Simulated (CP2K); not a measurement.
# InNH3O (SMILES [NH2][In][OH]) at UHF/ccGRB-D (core potential, ngrids 5)

Aim: the vertical doublet–quartet gap of InNH3O at UHF/ccGRB-D (core potential, ngrids 5), from 2 runs. 

Program for the calculation: CP2K 2026.2.

1 further run of the same task is left out (it didn't finish).

## (1) The molecule

InNH3O: 6 atoms, total charge 0, spin state doublet. As SMILES, `[NH2][In][OH]`. The coordinates come from a PBE0-D4/def2-TZVP relaxation. This is one conformer, not always the lowest.

Bond lengths: N1–In2 2.068 Å, In2–O3 2.009 Å, N1–H4 1.014 Å, N1–H5 1.017 Å, O3–H6 0.960 Å. Angles: N1–In2–O3 111.2°, In2–N1–H4 113.5°, In2–N1–H5 111.0°, In2–O3–H6 114.2°, H4–N1–H5 107.3°.

## (2) Energy and forces at UHF/ccGRB-D (core potential, ngrids 5)

The input, molecule.pdb:

```
HETATM    1 N    MOL A   1      -0.980  -0.218  -1.044  1.00  0.00           N
HETATM    2 In   MOL A   1       0.941  -0.097  -0.287  1.00  0.00          IN
HETATM    3 O    MOL A   1       0.933  -0.108   1.722  1.00  0.00           O
HETATM    4 H    MOL A   1      -1.045   0.034  -2.024  1.00  0.00           H
HETATM    5 H    MOL A   1      -1.612   0.392  -0.532  1.00  0.00           H
HETATM    6 H    MOL A   1       1.806  -0.067   2.120  1.00  0.00           H
END
```

The input, mol.inp:

```
&GLOBAL
   PROJECT mol
   RUN_TYPE ENERGY_FORCE
   PRINT_LEVEL MEDIUM
&END GLOBAL

&FORCE_EVAL
   METHOD Quickstep
   &DFT
      BASIS_SET_FILE_NAME BASIS_ccGRB_UZH
      POTENTIAL_FILE_NAME POTENTIAL_UZH
      MULTIPLICITY 2
      UNRESTRICTED_KOHN_SHAM T
      &QS
         METHOD GAPW
         EPS_DEFAULT 1.0E-10
      &END QS
      &MGRID
         CUTOFF 280
         REL_CUTOFF 60
         NGRIDS 5
      &END MGRID
      ! isolated system
      &POISSON
         PERIODIC NONE
         POISSON_SOLVER MULTIPOLE
      &END POISSON
      ! self-consistent field
      &SCF
         SCF_GUESS ATOMIC
         EPS_SCF 1.0E-06
         MAX_SCF 30
         &OT
            MINIMIZER DIIS
            PRECONDITIONER FULL_ALL
         &END OT
         &OUTER_SCF
            EPS_SCF 1.0E-06
            MAX_SCF 10
         &END OUTER_SCF
      &END SCF
      &XC
         &XC_FUNCTIONAL NONE
         &END XC_FUNCTIONAL
         &HF
            FRACTION 1
            &SCREENING
               EPS_SCHWARZ 1.0E-09
            &END SCREENING
            &MEMORY
               MAX_MEMORY 1050
            &END MEMORY
         &END HF
      &END XC
      ! extra output
      &PRINT
         &MOMENTS
            PERIODIC F
            REFERENCE COM
            MAX_MOMENT 1
         &END MOMENTS
         &MO_CUBES
            NLUMO 1
            NHOMO -1
            WRITE_CUBE F
         &END MO_CUBES
         &HIRSHFELD OFF
         &END HIRSHFELD
      &END PRINT
   &END DFT
   &SUBSYS
      &CELL
         ABC 10.4 7.6 11.1
         PERIODIC NONE
      &END CELL
      &TOPOLOGY
         COORD_FILE_NAME molecule.pdb
         COORD_FILE_FORMAT PDB
         CONN_FILE_FORMAT OFF
         &CENTER_COORDINATES
         &END CENTER_COORDINATES
      &END TOPOLOGY
      &KIND N
         BASIS_SET ccGRB-D-q5
         POTENTIAL GTH-PBE0-q5
      &END KIND
      &KIND In
         BASIS_SET ccGRB-D-q13
         POTENTIAL GTH-PBE0-q13
      &END KIND
      &KIND O
         BASIS_SET ccGRB-D-q6
         POTENTIAL GTH-PBE0-q6
      &END KIND
      &KIND H
         BASIS_SET ccGRB-D-q1
         POTENTIAL GTH-PBE0-q1
      &END KIND
   &END SUBSYS
   &PRINT
      &FORCES ON
      &END FORCES
   &END PRINT
&END FORCE_EVAL
```

Run with:

```sh
OMP_NUM_THREADS=1 cp2k.psmp mol.inp > mol.out
```

Standard output:

```text
CP2K| version string:                                       CP2K version 2026.2
[...]
 GLOBAL| Method name                                                        CP2K
[...]
 GLOBAL| Run type                                                   ENERGY_FORCE
[...]
 DFT| Spin unrestricted (spin-polarized) Kohn-Sham calculation               UKS
 DFT| Multiplicity                                                             2
[...]
 DFT| Charge                                                                   0
[...]
 QS| Method:                                                                GAPW
[...]
 QS| Density cutoff [a.u.]:                                                140.0
[...]
 QS| Relative density cutoff [a.u.]:                                        30.0
[...]
                             - Atoms:                                          6
[...]
                             - Spherical basis functions:                     59
[...]
 Number of electrons:                                                         14
[...]
     1 OT DIIS     0.15E+00    3.0     0.15425237       -78.1233195840 -7.81E+01
[...]
     9 OT DIIS     0.15E+00    0.4     0.00000074       -82.4026452270 -2.07E-09
  *** SCF run converged in     9 steps ***
[...]
  Overlap energy of the core charge distribution:               0.00000021951473
  Self energy of the core charge distribution:               -159.82555442318690
  Core Hamiltonian energy:                                     48.04098976938015
  Hartree energy:                                             156.82315219051466
  Exchange-correlation energy:                                  0.00000000000000
  Hartree-Fock Exchange energy:                               -12.18250802137850
[...]
                     Mulliken Population Analysis
 #  Atom  Element  Kind  Atomic population (alpha,beta) Net charge  Spin moment
       1     N        1         2.892799     2.693602    -0.586401     0.199198
       2     IN       2         6.415245     5.716921     0.867834     0.698324
       3     O        3         3.412735     3.306645    -0.719380     0.106090
       4     H        4         0.433951     0.438930     0.127120    -0.004979
       5     H        4         0.436829     0.431474     0.131697     0.005355
       6     H        4         0.408441     0.412429     0.179130    -0.003988
 # Total charge and spin       14.000000    13.000000    -0.000000     1.000000
[...]
  Dipole moment [Debye]
    X=  0.1818376E+01 Y=  0.1337808E+01 Z= -0.2080320E+01  Total=      3.0698452
[...]
 HOMO - LUMO gap [eV] :   10.409353
[...]
 ENERGY| Total FORCE_EVAL ( QS ) energy [hartree]            -82.402645227344649
 FORCES| Atomic forces [hartree/bohr]
 FORCES|   Atom     x               y               z               |f|
 FORCES|      1  1.42534045E-02 -7.75730390E-03  8.35444622E-03   1.82519061E-02
 FORCES|      2 -4.09293545E-03 -1.64180279E-03 -7.60704425E-03   8.79288117E-03
 FORCES|      3 -6.14369929E-03  3.12226391E-04 -5.75096325E-04   6.17845143E-03
 FORCES|      4 -1.89506798E-03  2.84625502E-03 -1.27835077E-02   1.32329331E-02
 FORCES|      5 -8.90608626E-03  6.05137107E-03  6.38342986E-03   1.25174135E-02
 FORCES|      6  6.54711096E-03  2.08681453E-04  6.27338152E-03   9.06992423E-03
 FORCES| Sum    -2.37273509E-04  1.94272490E-05  4.56093364E-05
 FORCES| Total atomic force                                       2.42397086E-04
[...]
```

Run time: 45 s. Hardware: 1 thread of Arm Neoverse V1, shared host; peak memory 0.51 GiB.

## (3) The quartet

molecule.pdb is that of step 2.

The input, run.inp:

```
&GLOBAL
  PROJECT_NAME run
  RUN_TYPE ENERGY_FORCE
  PRINT_LEVEL MEDIUM
&END GLOBAL

&FORCE_EVAL
  METHOD Quickstep
  &DFT
    BASIS_SET_FILE_NAME BASIS_ccGRB_UZH
    POTENTIAL_FILE_NAME POTENTIAL_UZH
    MULTIPLICITY 4
    SPIN_POLARIZED T
    &QS
      METHOD GAPW
      EPS_DEFAULT 1.0E-10
    &END QS
    &MGRID
      CUTOFF 280
      REL_CUTOFF 60
      NGRIDS 5
    &END MGRID
    &POISSON
      PERIODIC NONE
      POISSON_SOLVER MULTIPOLE
    &END POISSON
    # self-consistent field
    &SCF
      SCF_GUESS ATOMIC
      EPS_SCF 1.0E-06
      MAX_SCF 50
      &OT
        MINIMIZER DIIS
        PRECONDITIONER FULL_SINGLE_INVERSE
      &END OT
      &OUTER_SCF
        EPS_SCF 1.0E-06
        MAX_SCF 8
      &END OUTER_SCF
    &END SCF
    # functional
    &XC
      &XC_FUNCTIONAL NONE
      &END XC_FUNCTIONAL
      # exact exchange
      &HF
        FRACTION 1
        &SCREENING
          EPS_SCHWARZ 1.0E-09
        &END SCREENING
        &MEMORY
          MAX_MEMORY 1050
        &END MEMORY
      &END HF
    &END XC
    &PRINT
      &MOMENTS
        PERIODIC F
        REFERENCE COM
        MAX_MOMENT 1
      &END MOMENTS
      &MO_CUBES
        NLUMO 5
        NHOMO -1
        WRITE_CUBE F
      &END MO_CUBES
      &HIRSHFELD OFF
      &END HIRSHFELD
    &END PRINT
  &END DFT
  # structure
  &SUBSYS
    # vacuum box
    &CELL
      ABC 10.4 7.6 11.1
      PERIODIC NONE
    &END CELL
    &TOPOLOGY
      COORD_FILE_NAME molecule.pdb
      COORD_FILE_FORMAT PDB
      CONN_FILE_FORMAT OFF
      &CENTER_COORDINATES
      &END CENTER_COORDINATES
    &END TOPOLOGY
    &KIND N
      BASIS_SET ccGRB-D-q5
      POTENTIAL GTH-PBE0-q5
    &END KIND
    &KIND In
      BASIS_SET ccGRB-D-q13
      POTENTIAL GTH-PBE0-q13
    &END KIND
    &KIND O
      BASIS_SET ccGRB-D-q6
      POTENTIAL GTH-PBE0-q6
    &END KIND
    &KIND H
      BASIS_SET ccGRB-D-q1
      POTENTIAL GTH-PBE0-q1
    &END KIND
  &END SUBSYS
  &PRINT
    &FORCES ON
    &END FORCES
  &END PRINT
&END FORCE_EVAL
```

Run with:

```sh
OMP_NUM_THREADS=1 cp2k.psmp -i run.inp > run.out 2>&1
```

Standard output (excerpt; [...] marks lines left out):

```text
CP2K| version string:                                       CP2K version 2026.2
[...]
 GLOBAL| Method name                                                        CP2K
[...]
 GLOBAL| Run type                                                   ENERGY_FORCE
[...]
 DFT| Spin unrestricted (spin-polarized) Kohn-Sham calculation               UKS
 DFT| Multiplicity                                                             4
[...]
 DFT| Charge                                                                   0
[...]
 QS| Method:                                                                GAPW
[...]
 QS| Density cutoff [a.u.]:                                                140.0
[...]
 QS| Relative density cutoff [a.u.]:                                        30.0
[...]
                             - Atoms:                                          6
[...]
                             - Spherical basis functions:                     59
[...]
 Number of electrons:                                                         15
[...]
     1 OT DIIS     0.80E-01    3.0     0.13052799       -78.2944021434 -7.83E+01
[...]
    45 OT DIIS     0.80E-01    0.4     0.00000084       -82.2567406659 -1.59E-09
  *** SCF run converged in    45 steps ***
[...]
  Overlap energy of the core charge distribution:               0.00000021951473
  Self energy of the core charge distribution:               -159.82555442318690
  Core Hamiltonian energy:                                     48.15758802451148
  Hartree energy:                                             156.88342400402539
  Exchange-correlation energy:                                  0.00000000000000
  Hartree-Fock Exchange energy:                               -12.20239809412049
[...]
                     Mulliken Population Analysis
 #  Atom  Element  Kind  Atomic population (alpha,beta) Net charge  Spin moment
       1     N        1         2.886823     2.696801    -0.583624     0.190022
       2     IN       2         7.299586     5.489959     0.210455     1.809626
       3     O        3         3.572377     2.519993    -0.092370     1.052384
       4     H        4         0.438162     0.442830     0.119008    -0.004669
[...]
  Dipole moment [Debye]
    X=  0.1898896E+01 Y=  0.1024086E+01 Z=  0.3745686E+01  Total=      4.3225824
[...]
 HOMO - LUMO gap [eV] :    8.897383
[...]
 ENERGY| Total FORCE_EVAL ( QS ) energy [hartree]            -82.256740666529311
[...]
```

Run time: 67 s. Hardware: 1 thread of Arm Neoverse V1, shared host; peak memory 0.51 GiB.

## (4) Outcome

Level: UHF/ccGRB-D (core potential, ngrids 5).

```
                                        quantity         value
                           doublet: total energy  -82.40265 Eh
                          doublet: dipole moment        3.07 D
     doublet: HOMO energy (highest over α and β)      -8.79 eV
      doublet: LUMO energy (lowest over α and β)       0.27 eV
                                   doublet: ⟨S²⟩         0.774
               doublet: largest force on an atom    0.939 eV/Å
                           quartet: total energy  -82.25674 Eh
                          quartet: dipole moment        4.32 D
     quartet: HOMO energy (highest over α and β)      -5.04 eV
      quartet: LUMO energy (lowest over α and β)      -0.40 eV
                                   quartet: ⟨S²⟩         3.771
               quartet: largest force on an atom    5.537 eV/Å
vertical energy of the quartet above the doublet      3.970 eV
```

**Reading.** At this shape the quartet lies 3.97 eV (383 kJ/mol) above the doublet. The largest force (doublet) is 0.94 eV/Å: the shape isn't a stationary point for this species at this level.
